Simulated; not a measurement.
# BiF3 (Fm-3m): a single-point run

The task is a single-point run on BiF3 (Fm-3m). The structure is shown as the input types it.

Computed with an electronic-structure code (DFT PBEsol, scalar-relativistic, plane waves, PAW, unless a step's input says otherwise).

## (1) The starting structure

It takes space group Fm-3m (No. 225, cubic). Conventional cell: a = 5.695 Å, b = 5.695 Å, c = 5.695 Å, α = 90.00°, β = 90.00°, γ = 90.00°. Around Bi (site symmetry m-3m) lie 8 F at 2.47 Å. Around F (site symmetry m-3m) lie 8 F at 2.47 Å. 

As a file:

```xyz
4
Lattice="0.0000 2.8476 2.8476 2.8476 0.0000 2.8476 2.8476 2.8476 0.0000" Properties=species:S:1:pos:R:3 pbc="T T T"
Bi    0.0000    0.0000    0.0000
F     2.8476    2.8476    2.8476
F     1.4238    1.4238    1.4238
F     4.2713    4.2713    4.2713
```

## (2) Input and run

input.yaml

```yaml
crystal:
  lattice:
    - [0.0, 2.8475585081, 2.8475585081]
    - [2.8475585081, 0.0, 2.8475585081]
    - [2.8475585081, 2.8475585081, 0.0]
  atoms:
    - { symbol: Bi, position: [0.0, 0.0, 0.0] }
    - { symbol: F, position: [0.5, 0.5, 0.5] }
    - { symbol: F, position: [0.25, 0.25, 0.25] }
    - { symbol: F, position: [0.75, 0.75, 0.75] }
basis:
  ecutwfc: 420
  ecutrho_ratio: 2
kpoints:
  mp_grid: { grid: [10, 10, 10] }
hamiltonian:
  xc: pbesol
scf:
  occupations: { method: gaussian, width: 0.05 }
  max_iter: 60
output:
  forces: true
  stress: true
```

Started as:

```console
$ dft run input.yaml --threads 4 --pin off --max-ram 4096MiB --backend cpu --events-out ev --progress --plain --runs-dir out
```

**Question.** How will this run end, and is anything wrong with its input?

The program finished normally, with warnings (cutoff below recommended). Its log warns: «basis.ecutrho_ratio = 2 (ecutrho = 840 eV) is below the records' recommended 1680 eV»

In the input, basis.ecutrho_ratio is 2. The density grid can't hold the products of the orbitals.

To check: set basis.ecutrho_ratio to 4.

Time and hardware: the run behind this (4 atoms in its input) needed 2 s (wall time) on 4 threads (processor not recorded). The program was a development build.
